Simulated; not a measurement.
**YNbN2: what a guessed cell relaxes into**

Aim: relax a trial structure of YNbN2 and see where it ends.

Program: an electronic-structure code. Level of theory: DFT PBE, scalar-relativistic, plane waves, PAW. These are calculated values, not measurements.

1 further run of the same task is left out (set aside as unsound or not needed).

### 1 Starting point

Symmetry: P4/mmm, No. 123, tetragonal system. The conventional cell has a = 3.735 Å, b = 3.735 Å, c = 4.622 Å, α = 90.00°, β = 90.00°, γ = 90.00°. Y (site symmetry 4/mmm) is surrounded by 4 Nb at 2.64 Å and 8 N at 2.97 Å. Nb (site symmetry 4/mmm) is surrounded by 4 Y at 2.64 Å and 8 N at 2.97 Å. Around N (site symmetry mmm) lie 4 N at 2.64 Å and 4 Y at 2.97 Å and 4 Nb at 2.97 Å.

As a file:

```cif
data_structure
_symmetry_space_group_name_H-M 'P 1'
_symmetry_Int_Tables_number 1
_cell_length_a 3.7350
_cell_length_b 3.7350
_cell_length_c 4.6217
_cell_angle_alpha 90.000
_cell_angle_beta 90.000
_cell_angle_gamma 90.000
_cell_volume 64.47
loop_
_atom_site_label
_atom_site_type_symbol
_atom_site_fract_x
_atom_site_fract_y
_atom_site_fract_z
_atom_site_occupancy
Y1 Y 0.50000 0.50000 0.50000 1
Nb1 Nb 0.00000 0.00000 0.50000 1
N1 N 0.00000 0.50000 0.00000 1
N2 N 0.50000 0.00000 0.00000 1
```

A structure generator made this guess: random cell by space group and Wyckoff sites (P4/mmm, No. 123). Its size is a rough estimate.

### 2 Probe: one point on a coarse mesh

input.yaml reads:

```yaml
crystal:
  lattice:
    - [3.73497747, 0.0, 0.0]
    - [0.0, 3.73497747, 0.0]
    - [0.0, 0.0, 4.62168753]
  atoms:
    - { symbol: "Y", position: [0.5, 0.5, 0.5] }
    - { symbol: Nb, position: [0.0, 0.0, 0.5] }
    - { symbol: "N", position: [0.0, 0.5, 0.0] }
    - { symbol: "N", position: [0.5, 0.0, 0.0] }
basis:
  ecutwfc: 420
kpoints:
  mp_grid: { grid: [6, 6, 4] }
hamiltonian:
  xc: pbe
scf:
  occupations: { method: gaussian, width: 0.1 }
  lower_state_search: "off"
output:
  forces: true
  stress: true
  eigenvalues: true
```

Run with:

```sh
dft run input.yaml --threads 1 --pin off --max-ram 2560MiB --backend cpu --events-out ev --progress --plain --runs-dir out
```

Standard output (excerpt; [...] marks lines left out):

```text
Warning: RAYON_NUM_THREADS=1 ignored (pool sized by the plan → 1); use --threads N
[...]
Pseudopotentials: kind: paw
Pseudopotential: Y, paw, valence charge 11, recommended cutoff 420 eV (normal), Y.paw
Pseudopotential: Nb, paw, valence charge 13, recommended cutoff 420 eV (normal), Nb.paw
Pseudopotential: N, paw, valence charge 5, recommended cutoff 420 eV (normal), N.paw
Functional definition: PBE
[...]
Crystal: 4 atoms, lattice volume = 64.473 Å³
Basis set: ecut = 420 eV, 1239 PW (Γ), exchange–correlation on 50×50×64 points (8 copies of the dense FFT grid, shifted against one another)
Bands: 21, of which v1, the nominal top of the filled ones, is band 17 counted from 1 (16 counted from 0)
Symmetry: 16 space group operations
Space group: P4/mmm (ITA 123), of the structure as read, at distance tolerance 4.0e-5 Å
k-points: 30 of 144
[...]
SCF iter   1: F=—  HF=-9161.018863 eV  |F-HF|=—  |Δ(HF+E_count)|=         —  Δρ=1.16e-2  dr2=1.70e-1  ethr=1.77e-3  ⟨swp⟩=4.7  Hψ=2729  notcnv=0
[...]
SCF iter   7: F=-9161.005821 eV  HF=-9161.005821 eV  |F-HF|=6.64e-9  |Δ(HF+E_count)|=   1.66e-7  Δρ=6.66e-6  dr2=2.98e-8  ethr=2.94e-10  ⟨swp⟩=4.6  Hψ=2162  notcnv=0
[...]
SCF converged after 7 iterations
Free energy (F): -9161.005821 eV
[...]
E sigma→0 (E₀):  -9161.001540 eV
Entropy (-TS):   -0.008561 eV (-2.140 meV/atom)
Fermi energy:    11.097540 eV
[...]
--- Forces (eV/Å), atoms counted from 1 ---
  atom   1  Y     -0.00000000    -0.00000000     0.00000000
  atom   2  Nb     0.00000000     0.00000000     0.00000000
  atom   3  N      0.00000000     0.00000000     0.00000000
  atom   4  N     -0.00000000     0.00000000     0.00000000
[...]
--- Stress (GPa, compression-positive) ---
       12.472987       0.000000       0.000000
        0.000000      12.472987       0.000000
        0.000000       0.000000     -53.818890
  P = ⅓ Tr σ = -9.6243 GPa (-96.243 kbar)
--- Band table (eV; the first three rows and the last of 30) ---
  k-point 0: bands = ["-44.0825", "-30.5976", "-20.2645", "-20.2536", "-20.2536", "-10.6359", "-10.6359", "-10.5555", "-2.9138", "-0.3663", "7.5944", "8.1464", "8.2113", "8.7134", "8.7134", "8.7437", "10.1382", "10.8840", "10.8840", "12.0252", "12.0252"]
[...]
```

Wall time 5.4 s (1 thread of Intel Xeon at 2.50GHz (Skylake/Cascade Lake), shared host); peak memory 0.37 GiB.

From the probe: pressure -9.6 GPa, largest force 0.00 eV/Å, gap on this mesh none (metal). A guess like this is first relaxed loosely on the coarse mesh.

### 3 Coarse relaxation

input.yaml, as its differences from that of step 2:

```diff
@@ -23 +23,6 @@
   eigenvalues: true
+relax:
+  adjacent_minimum: "off"
+  f_tol: 0.04
+  max_steps: 70
+  cell: { stress_tol: 0.4 }
```

Run with:

```sh
dft run input.yaml --threads 1 --pin off --max-ram 2560MiB --backend cpu --events-out ev --progress --plain --runs-dir out
```

Standard output:

```text
Warning: RAYON_NUM_THREADS=1 ignored (pool sized by the plan → 1); use --threads N
Engine: dft, x86_64-unknown-linux-gnu
[... 5 set-up lines as earlier in the session ...]
  parameter kappa = 0.804
  parameter beta = 0.06672455060314922
  exchange = pbe_x(kappa = kappa, mu = beta*pi^2/3)
  correlation = pbe_c(beta = beta)
Crystal: 4 atoms, lattice volume = 64.473 Å³
Basis set: ecut = 420 eV, 1239 PW (Γ), exchange–correlation on 50×50×64 points (8 copies of the dense FFT grid, shifted against one another)
Bands: 21, of which v1, the nominal top of the filled ones, is band 17 counted from 1 (16 counted from 0)
[... 2 set-up lines as earlier in the session ...]
k-points: 30 of 144
Non-local potential: Y, projectors of the file, l = 0: 3, l = 1: 2, l = 2: 2, l = 3: 1
Non-local potential: Nb, projectors of the file, l = 0: 3, l = 1: 2, l = 2: 2, l = 3: 1
Non-local potential: N, projectors of the file, l = 0: 2, l = 1: 2, l = 2: 1
PAW form: soft (Blöchl's): semilocal exchange-correlation on the pseudo side does not see the compensation charge
PAW one-centre angular grid: Y, 590 points (default); XC on 64 Gauss nodes
PAW one-centre angular grid: Nb, 590 points (default); XC on 64 Gauss nodes
PAW one-centre angular grid: N, 110 points (default); XC on 64 Gauss nodes
Initial density: superposition of atomic densities (neutral atoms: chi_scale 0, normalization atom), corrected by the library's trained network
Initial wavefunctions: pseudopotential atomic-orbital guess
Functional: x = pbe(κ = 0.804, μ = 0.2195149727645171), c = pbe(β = 0.06672455060314922)
SCF iter   1: F=—  HF=-9161.018863 eV  |F-HF|=—  |Δ(HF+E_count)|=         —  Δρ=1.16e-2  dr2=1.70e-1  ethr=1.77e-3  ⟨swp⟩=4.7  Hψ=2729  notcnv=0
preconditioner: auto → Kerker (q_TF=auto, 2.452 Å⁻¹)  [metal: Δε(μ)=0.080 eV  Ē_g=9.780 eV  σ=0.100 eV  W_gap=0.38  n_scr=18 (ndim 8)  ℏωp=22.7 eV  f_vac=0.000  D(μ)=1.52/eV (n_scr^D=6)]
SCF iter   2: F=—  HF=-9161.008436 eV  |F-HF|=—  |Δ(HF+E_count)|=   1.04e-2  Δρ=5.33e-3  dr2=3.99e-2  ethr=5.00e-4  ⟨swp⟩=1.0  Hψ=870  notcnv=0
SCF iter   3: F=—  HF=-9161.005839 eV  |F-HF|=—  |Δ(HF+E_count)|=   2.60e-3  Δρ=7.61e-4  dr2=4.75e-4  ethr=1.17e-4  ⟨swp⟩=1.2  Hψ=632  notcnv=0
SCF iter   4: F=—  HF=-9161.005820 eV  |F-HF|=—  |Δ(HF+E_count)|=   1.92e-5  Δρ=2.25e-4  dr2=7.75e-5  ethr=1.40e-6  ⟨swp⟩=2.7  Hψ=1050  notcnv=0
SCF iter   5: F=—  HF=-9161.005819 eV  |F-HF|=—  |Δ(HF+E_count)|=   1.14e-6  Δρ=9.01e-5  dr2=7.30e-6  ethr=2.28e-7  ⟨swp⟩=2.1  Hψ=798  notcnv=0
SCF iter   6: F=—  HF=-9161.005820 eV  |F-HF|=—  |Δ(HF+E_count)|=   1.26e-6  Δρ=2.96e-5  dr2=7.72e-7  ethr=2.15e-8  ⟨swp⟩=2.7  Hψ=931  notcnv=0
SCF iter   7: F=-9161.005821 eV  HF=-9161.005821 eV  |F-HF|=6.64e-9  |Δ(HF+E_count)|=   1.66e-7  Δρ=6.66e-6  dr2=2.98e-8  ethr=2.94e-10  ⟨swp⟩=4.6  Hψ=2162  notcnv=0
SCF 1 converged in 7 iterations: F = -9161.005821 eV  dr2 = 2.98e-8
relax step   1: F+E_penalty+E_count = -9161.00582051 eV  Δ(F+E_penalty+E_count) = +0.000e0 eV  max|allowed force component| = 1.475e-28 eV/Å  Δτ_max = 0.0000 Å  P = -9.624 GPa  Ω = 64.473 Å³  (7 SCF iters, dr2 threshold 1.00e-7 eV, accepted)
Crystal: 4 atoms, lattice volume = 62.637 Å³
Basis set: ecut = 420 eV, 1215 PW (Γ), exchange–correlation on 50×50×64 points (8 copies of the dense FFT grid, shifted against one another)
Initial density: handed on by an earlier stage of this run
Initial wavefunctions: those handed on with the density
iter 1 solved again at ethr=2.47e-3 eV; its pass at ethr=3.10e-3 eV (dr2=8.39e-1 eV) is discarded
SCF iter   1: F=—  HF=-9162.224206 eV  |F-HF|=—  |Δ(HF+E_count)|=         —  Δρ=2.40e-2  dr2=8.39e-1  ethr=2.47e-3  ⟨swp⟩=1.0  Hψ=3762  notcnv=0
preconditioner: auto → Kerker (q_TF=auto, 2.464 Å⁻¹)  [metal: Δε(μ)=0.045 eV  Ē_g=9.953 eV  σ=0.100 eV  W_gap=0.25  n_scr=18 (ndim 8)  ℏωp=23.0 eV  f_vac=0.000  D(μ)=4.28/eV (n_scr^D=40)]
SCF iter   2: F=—  HF=-9162.178404 eV  |F-HF|=—  |Δ(HF+E_count)|=   4.58e-2  Δρ=1.13e-2  dr2=2.07e-1  ethr=2.47e-3  ⟨swp⟩=1.0  Hψ=630  notcnv=0
SCF iter   3: F=—  HF=-9162.162113 eV  |F-HF|=—  |Δ(HF+E_count)|=   1.63e-2  Δρ=1.66e-3  dr2=4.57e-3  ethr=6.08e-4  ⟨swp⟩=1.1  Hψ=633  notcnv=0
SCF iter   4: F=—  HF=-9162.161834 eV  |F-HF|=—  |Δ(HF+E_count)|=   2.79e-4  Δρ=3.46e-4  dr2=6.18e-5  ethr=1.34e-5  ⟨swp⟩=1.3  Hψ=778  notcnv=0
SCF iter   5: F=—  HF=-9162.161868 eV  |F-HF|=—  |Δ(HF+E_count)|=   3.35e-5  Δρ=1.09e-4  dr2=9.00e-6  ethr=1.82e-7  ⟨swp⟩=2.6  Hψ=963  notcnv=0
SCF iter   6: F=-9162.161868 eV  HF=-9162.161868 eV  |F-HF|=2.14e-8  |Δ(HF+E_count)|=   7.39e-7  Δρ=1.73e-5  dr2=2.85e-7  ethr=1.18e-9  ⟨swp⟩=3.2  Hψ=2542  notcnv=0
the search or the solves at the SCF's close seem to have found levels that the self-consistency loop had missed (the run counts 1). By its estimate they hold under 1e-12 electrons; where the run keeps them, the occupations were computed again with them
SCF 2 converged in 6 iterations: F = -9162.161868 eV  dr2 = 2.85e-7
relax step   2: F+E_penalty+E_count = -9162.16186834 eV  Δ(F+E_penalty+E_count) = -1.156e0 eV  max|allowed force component| = 3.224e-29 eV/Å  Δτ_max = 0.0000 Å  P = -11.185 GPa  Ω = 62.637 Å³  energy of the carried Pulay correction = +3.517e-3 eV  (6 SCF iters, dr2 threshold 4.00e-7 eV, accepted)
Crystal: 4 atoms, lattice volume = 60.208 Å³
Basis set: ecut = 420 eV, 1173 PW (Γ), exchange–correlation on 50×50×64 points (8 copies of the dense FFT grid, shifted against one another)
SCF iter   1: F=—  HF=-9163.412427 eV  |F-HF|=—  |Δ(HF+E_count)|=         —  Δρ=3.39e-2  dr2=1.48e0  ethr=3.10e-3  ⟨swp⟩=6.7  Hψ=2930  notcnv=0
preconditioner: auto → Kerker (q_TF=auto, 2.480 Å⁻¹)  [metal: Δε(μ)=0.029 eV  Ē_g=10.109 eV  σ=0.100 eV  W_gap=0.16  n_scr=18 (ndim 8)  ℏωp=23.4 eV  f_vac=0.000  D(μ)=5.37/eV (n_scr^D=80)]
SCF iter   2: F=—  HF=-9163.329613 eV  |F-HF|=—  |Δ(HF+E_count)|=   8.28e-2  Δρ=1.36e-2  dr2=2.78e-1  ethr=3.10e-3  ⟨swp⟩=1.0  Hψ=870  notcnv=0
SCF iter   3: F=—  HF=-9163.309462 eV  |F-HF|=—  |Δ(HF+E_count)|=   2.02e-2  Δρ=2.29e-3  dr2=5.79e-3  ethr=8.17e-4  ⟨swp⟩=1.1  Hψ=633  notcnv=0
SCF iter   4: F=—  HF=-9163.309078 eV  |F-HF|=—  |Δ(HF+E_count)|=   3.84e-4  Δρ=4.15e-4  dr2=6.84e-5  ethr=1.70e-5  ⟨swp⟩=1.2  Hψ=638  notcnv=0
SCF iter   5: F=—  HF=-9163.309089 eV  |F-HF|=—  |Δ(HF+E_count)|=   1.09e-5  Δρ=1.35e-4  dr2=1.11e-5  ethr=2.01e-7  ⟨swp⟩=2.7  Hψ=989  notcnv=0  defer=1
SCF iter   6: F=—  HF=-9163.309091 eV  |F-HF|=—  |Δ(HF+E_count)|=   1.74e-6  Δρ=2.61e-5  dr2=6.29e-7  ethr=3.27e-8  ⟨swp⟩=2.2  Hψ=788  notcnv=0  defer=1
SCF iter   7: F=-9163.309091 eV  HF=-9163.309091 eV  |F-HF|=1.05e-8  |Δ(HF+E_count)|=   6.17e-8  Δρ=8.18e-6  dr2=6.10e-8  ethr=1.18e-9  ⟨swp⟩=4.6  Hψ=2104  notcnv=0
the search or the solves at the SCF's close seem to have found levels that the self-consistency loop had missed (the run counts 1). By its estimate they hold under 1e-12 electrons; where the run keeps them, the occupations were computed again with them
SCF 3 converged in 7 iterations: F = -9163.309091 eV  dr2 = 6.10e-8
relax step   3: F+E_penalty+E_count = -9163.30909061 eV  Δ(F+E_penalty+E_count) = -1.147e0 eV  max|allowed force component| = 1.933e-29 eV/Å  Δτ_max = 0.0000 Å  P = -11.865 GPa  Ω = 60.208 Å³  energy of the carried Pulay correction = +8.245e-3 eV  (7 SCF iters, dr2 threshold 4.00e-7 eV, accepted)
[... from here on, the SCF cycles and remarks between the steps are left out ...]
relax step   4: F+E_penalty+E_count = -9164.53264167 eV  Δ(F+E_penalty+E_count) = -1.224e0 eV  max|allowed force component| = 8.480e-30 eV/Å  Δτ_max = 0.0000 Å  P = -11.712 GPa  Ω = 57.625 Å³  energy of the carried Pulay correction = +1.345e-2 eV  (7 SCF iters, dr2 threshold 4.00e-7 eV, accepted)
relax step   5: F+E_penalty+E_count = -9165.99163298 eV  Δ(F+E_penalty+E_count) = -1.459e0 eV  max|allowed force component| = 1.193e-28 eV/Å  Δτ_max = 0.0000 Å  P = -10.802 GPa  Ω = 55.057 Å³  energy of the carried Pulay correction = +1.884e-2 eV  (8 SCF iters, dr2 threshold 4.00e-7 eV, accepted)
relax step   6: F+E_penalty+E_count = -9167.57109545 eV  Δ(F+E_penalty+E_count) = -1.579e0 eV  max|allowed force component| = 4.536e-30 eV/Å  Δτ_max = 0.0000 Å  P = -10.152 GPa  Ω = 52.592 Å³  energy of the carried Pulay correction = +2.424e-2 eV  (7 SCF iters, dr2 threshold 4.00e-7 eV, accepted)
relax step   7: F+E_penalty+E_count = -9169.03594368 eV  Δ(F+E_penalty+E_count) = -1.465e0 eV  max|allowed force component| = 4.585e-30 eV/Å  Δτ_max = 0.0000 Å  P = -7.834 GPa  Ω = 50.082 Å³  energy of the carried Pulay correction = +2.996e-2 eV  (7 SCF iters, dr2 threshold 4.00e-7 eV, accepted)
relax step   8: F+E_penalty+E_count = -9170.13347285 eV  Δ(F+E_penalty+E_count) = -1.098e0 eV  max|allowed force component| = 4.437e-30 eV/Å  Δτ_max = 0.0000 Å  P = -1.732 GPa  Ω = 47.496 Å³  energy of the carried Pulay correction = +3.610e-2 eV  (6 SCF iters, dr2 threshold 4.00e-7 eV, accepted)
relax step   9: F+E_penalty+E_count = -9170.49552637 eV  Δ(F+E_penalty+E_count) = -3.621e-1 eV  max|allowed force component| = 6.015e-30 eV/Å  Δτ_max = 0.0000 Å  P = +4.471 GPa  Ω = 45.728 Å³  energy of the carried Pulay correction = +4.054e-2 eV  (6 SCF iters, dr2 threshold 4.00e-7 eV, accepted)
relax step  10: F+E_penalty+E_count = -9170.50419330 eV  Δ(F+E_penalty+E_count) = -8.667e-3 eV  max|allowed force component| = 2.662e-30 eV/Å  Δτ_max = 0.0000 Å  P = -3.743 GPa  Ω = 47.554 Å³  energy of the carried Pulay correction = +3.614e-2 eV  (6 SCF iters, dr2 threshold 4.00e-7 eV, accepted)
relax step  11: F+E_penalty+E_count = -9170.51651804 eV  Δ(F+E_penalty+E_count) = -1.232e-2 eV  max|allowed force component| = 9.664e-30 eV/Å  Δτ_max = 0.0000 Å  P = +0.010 GPa  Ω = 46.684 Å³  energy of the carried Pulay correction = +3.820e-2 eV  (6 SCF iters, dr2 threshold 4.00e-7 eV, accepted)
relax step  12: F+E_penalty+E_count = -9170.53053164 eV  Δ(F+E_penalty+E_count) = -1.401e-2 eV  max|allowed force component| = 7.396e-30 eV/Å  Δτ_max = 0.0000 Å  P = +0.312 GPa  Ω = 46.684 Å³  stress off target by 8.20e-1 GPa  SCF on the basis re-selected at this cell (its energy is not comparable with the rows above)  (6 SCF iters)
relax step  13: F+E_penalty+E_count = -9170.53080987 eV  Δ(F+E_penalty+E_count) = -2.782e-4 eV  max|allowed force component| = 2.662e-30 eV/Å  Δτ_max = 0.0000 Å  P = +0.003 GPa  Ω = 46.750 Å³  energy of the carried Pulay correction = -1.570e-4 eV  (6 SCF iters, dr2 threshold 4.00e-7 eV, accepted)
Basis set: ecut = 420 eV, 929 PW (Γ), exchange–correlation on 60×60×40 points (8 copies of the dense FFT grid, shifted against one another)
iter 1 solved again at ethr=9.23e-9 eV; its pass at ethr=3.10e-3 eV (dr2=3.14e-6 eV) is discarded
SCF iter   1: F=—  HF=-9170.530962 eV  |F-HF|=—  |Δ(HF+E_count)|=         —  Δρ=1.75e-5  dr2=1.22e-8  ethr=9.23e-9  ⟨swp⟩=3.6  Hψ=4713  notcnv=0
preconditioner: auto → Kerker (q_TF=auto, 2.587 Å⁻¹)  [metal: Δε(μ)=0.043 eV  Ē_g=11.597 eV  σ=0.100 eV  W_gap=0.24  n_scr=10 (ndim 8)  ℏωp=26.6 eV  f_vac=0.000  D(μ)=1.73/eV (n_scr^D=10)]
SCF iter   2: F=—  HF=-9170.531018 eV  |F-HF|=—  |Δ(HF+E_count)|=   5.54e-5  Δρ=9.09e-6  dr2=3.18e-9  ethr=3.58e-11  ⟨swp⟩=2.0  Hψ=1120  notcnv=0
iter 3 did not close the SCF: its close was put off for the readings that it lacked (scf_convergence_deferred on its scf_iter line)
SCF iter   3: F=-9170.531018 eV  HF=-9170.531018 eV  |F-HF|=6.91e-11  |Δ(HF+E_count)|=   5.17e-8  Δρ=8.37e-7  dr2=1.41e-10  ethr=9.34e-12  ⟨swp⟩=2.0  Hψ=898  notcnv=0
iter 4 did not close the SCF: its close was put off for the readings that it lacked (scf_convergence_deferred on its scf_iter line)
SCF iter   4: F=-9170.531018 eV  HF=-9170.531018 eV  |F-HF|=1.27e-11  |Δ(HF+E_count)|=  1.24e-10  Δρ=2.48e-7  dr2=7.70e-12  ethr=1.00e-12  ⟨swp⟩=2.4  Hψ=836  notcnv=0
iter 5 did not close the SCF: its close was put off for the readings that it lacked (scf_convergence_deferred on its scf_iter line)
SCF iter   5: F=-9170.531018 eV  HF=-9170.531018 eV  |F-HF|=1.82e-12  |Δ(HF+E_count)|=  1.27e-11  Δρ=9.40e-8  dr2=1.80e-12  ethr=1.00e-12  ⟨swp⟩=1.0  Hψ=630  notcnv=0
iter 6 did not close the SCF: its close was put off for the readings that it lacked (scf_convergence_deferred on its scf_iter line)
SCF iter   6: F=-9170.531018 eV  HF=-9170.531018 eV  |F-HF|=3.64e-12  |Δ(HF+E_count)|=  1.82e-12  Δρ=8.33e-9  dr2=4.58e-14  ethr=1.00e-12  ⟨swp⟩=1.0  Hψ=630  notcnv=0
SCF iter   7: F=-9170.531018 eV  HF=-9170.531018 eV  |F-HF|=0.00e0  |Δ(HF+E_count)|=  3.64e-12  Δρ=3.49e-9  dr2=4.73e-15  ethr=1.00e-12  ⟨swp⟩=1.0  Hψ=1380  notcnv=0
SCF 14 converged in 7 iterations: F = -9170.531018 eV  dr2 = 4.73e-15
relax step  14: F+E_penalty+E_count = -9170.53101785 eV  Δ(F+E_penalty+E_count) = -2.080e-4 eV  max|allowed force component| = 1.479e-30 eV/Å  Δτ_max = 0.0000 Å  P = +0.008 GPa  Ω = 46.750 Å³  stress off target by 5.72e-2 GPa  SCF on the basis re-selected at this cell (its energy is not comparable with the rows above)  (7 SCF iters)
basis re-selected at this cell: Δ(F+E_penalty+E_count) = -2.080e-4 eV, ΔP = +0.005 GPa vs the last step (what re-selecting the basis moved, of the pressure what is left beyond the Pulay correction that the steps carried, after the strain that the cell walked since its last selection, with what the two solves' SCF thresholds leave and, on support functions, any second-order correction that the steps lacked; it is no measure of the basis error at this ecutwfc). The dense FFT grid was sized anew with the basis: this SCF ran on 30×30×20 points, the steps before it on 27×27×20, so part of this shift can come from that change (see relax.cell in the input reference). This SCF's stress stands 5.72e-2 GPa from its target on what of the cell is left free (relax.cell.stress_tol is 4.00e-1 GPa) and its largest allowed force component is 1.48e-30 eV/Å (relax.f_tol is 4.00e-2 eV/Å): within both
SCF converged after 7 iterations
Free energy (F): -9170.531018 eV
Harris-Foulkes:  -9170.531018 eV  (|F-HF|=0.00e0)
Internal energy: -9170.522389 eV  (E = F + TS)
E sigma→0 (E₀):  -9170.526703 eV
Entropy (-TS):   -0.008629 eV (-2.157 meV/atom)
Fermi energy:    16.747295 eV
--- Per-component energies (eV) ---
  E_band       = -36.185948
  E_kinetic    = 964.136360
  E_local      = -1233.638114  (includes V_loc(G=0)·N_el)
  E_nonlocal   = 260.723667
  E_hartree    = 369.584085
  E_xc         = -472.113885
  E_vxc        = -569.121622  (∫ρ·V_xc dr)
  E_paw        = -6152.251773  (= ΣΔE_a)
  E_vpaw       = -197.454603  (= ΣTr[D̂ρ^β])
  E_aug_tail   = 0.000192  (compensation charges beyond the density's cutoff)
  E_ewald      = -2906.962922
  E_smearing   = -0.008629  (= −TS)
  E_closure    = 0.000000  (closes the sum)
  Σ components = -9170.531018   (vs F -9170.531018, Δ=0.00e0)
--- Forces (eV/Å), atoms counted from 1 ---
  atom   1  Y     -0.00000000    -0.00000000     0.00000000
  atom   2  Nb     0.00000000     0.00000000     0.00000000
  atom   3  N      0.00000000     0.00000000     0.00000000
  atom   4  N      0.00000000     0.00000000     0.00000000
  max |Σ_I F_I| component: 7.89e-31 eV/Å
--- Stress (GPa, compression-positive) ---
       -0.016161       0.000000       0.000000
        0.000000      -0.016161       0.000000
        0.000000       0.000000       0.057204
  P = ⅓ Tr σ = 0.0083 GPa (0.083 kbar)
--- Band table (eV; the first three rows and the last of 30) ---
  k-point 0: bands = ["-38.8551", "-24.5264", "-14.9452", "-14.9452", "-14.4580", "-4.6821", "-4.6821", "-3.7159", "1.8745", "3.1301", "13.6060", "13.6060", "13.9728", "14.4956", "16.1942", "16.2551", "16.2551", "16.5965", "16.9345", "18.3255", "18.4388"]
  k-point 1: bands = ["-38.8037", "-24.3836", "-14.9289", "-14.8857", "-14.8857", "-4.9195", "-4.5108", "-4.5108", "2.8698", "3.7419", "11.8249", "11.8249", "12.5998", "12.9476", "14.9419", "15.3749", "15.3749", "17.1966", "20.3757", "20.3757", "20.4828"]
  k-point 2: bands = ["-38.7516", "-24.2348", "-15.3731", "-14.8253", "-14.8253", "-5.9174", "-4.3297", "-4.3297", "3.9595", "4.5969", "10.5858", "10.5858", "10.5927", "10.6498", "14.5883", "14.5883", "15.4669", "20.8565", "21.3591", "21.9822", "21.9822"]
  k-point 29: bands = ["-38.7483", "-24.2252", "-15.3503", "-14.8711", "-14.8711", "-5.7653", "-4.4460", "-4.4460", "3.1129", "3.1129", "12.9527", "13.7020", "13.7020", "14.2768", "15.7672", "16.2035", "16.5586", "16.6454", "17.6997", "17.6997", "17.7129"]
--- Relaxed structure (12 steps of the walk, 12 accepted, 2 SCFs on fresh bases) ---
  F+E_penalty+E_count = -9170.53101785 eV   max|allowed force component| = 1.479e-30 eV/Å   (the final SCF, on the basis selected at the relaxed cell)
  cell:  # Å, volume = 46.7504 Å³
    - [4.0417060517271235, 4.484798789690881e-35, 0.0]
    - [4.484798789690881e-35, 4.0417060517271235, 0.0]
    - [0.0, 0.0, 2.861908459099901]
  atoms:
    - { symbol: Y, position: [0.5, 0.5, 0.5] }
    - { symbol: Nb, position: [-4.8879104538845625e-34, 6.778410253927186e-36, 0.5] }
    - { symbol: N, position: [2.8604261819662897e-35, 0.5, 0.0] }
    - { symbol: N, position: [0.5, 1.861210615863582e-35, 0.0] }
```

It took 89 s on 1 thread of Intel Xeon at 2.50GHz (Skylake/Cascade Lake), shared host; peak memory 0.39 GiB.

The steps of the relaxation:

| step | E - E(step 1) (eV/cell) | largest force component (eV/Å) | pressure (GPa) | volume (Å³) |
| --- | --- | --- | --- | --- |
| 1 | 0.0000 | 0.0000 | -9.62 | 64.47 |
| 2 | -1.1560 | 0.0000 | -11.18 | 62.64 |
| 3 | -2.3033 | 0.0000 | -11.86 | 60.21 |
| 4 | -3.5268 | 0.0000 | -11.71 | 57.62 |
| 5 | -4.9858 | 0.0000 | -10.80 | 55.06 |
| 6 | -6.5653 | 0.0000 | -10.15 | 52.59 |
| 7 | -8.0301 | 0.0000 | -7.83 | 50.08 |
| 8 | -9.1277 | 0.0000 | -1.73 | 47.50 |
| 9 | -9.4897 | 0.0000 | 4.47 | 45.73 |
| 10 | -9.4984 | 0.0000 | -3.74 | 47.55 |
| 11 | -9.5107 | 0.0000 | 0.01 | 46.68 |
| 12 | -9.5247 | 0.0000 | 0.31 | 46.68 |
| 13 | -9.5250 | 0.0000 | 0.00 | 46.75 |
| 14 | -9.5252 | 0.0000 | 0.01 | 46.75 |

Step 1 is the start. Steps 12, 14 each repeat the geometry before them on a plane-wave basis chosen anew, so the energy can jump there without any move.

|  | before | after | change |
| --- | --- | --- | --- |
| a (Å) | 3.735 | 4.042 | +8.2 % |
| b (Å) | 3.735 | 4.042 | +8.2 % |
| c (Å) | 4.622 | 2.862 | -38.1 % |
| volume (Å³/atom) | 16.12 | 11.69 | -27.5 % |
| shortest distance (Å) | 2.641 | 2.476 | -6.2 % |
| space group (0.01 Å) | P4/mmm | P4/mmm | same |

The run keeps the 16 symmetry operations of the start, so it could not have lowered the symmetry.

(Part 1 of 2 ends here.)
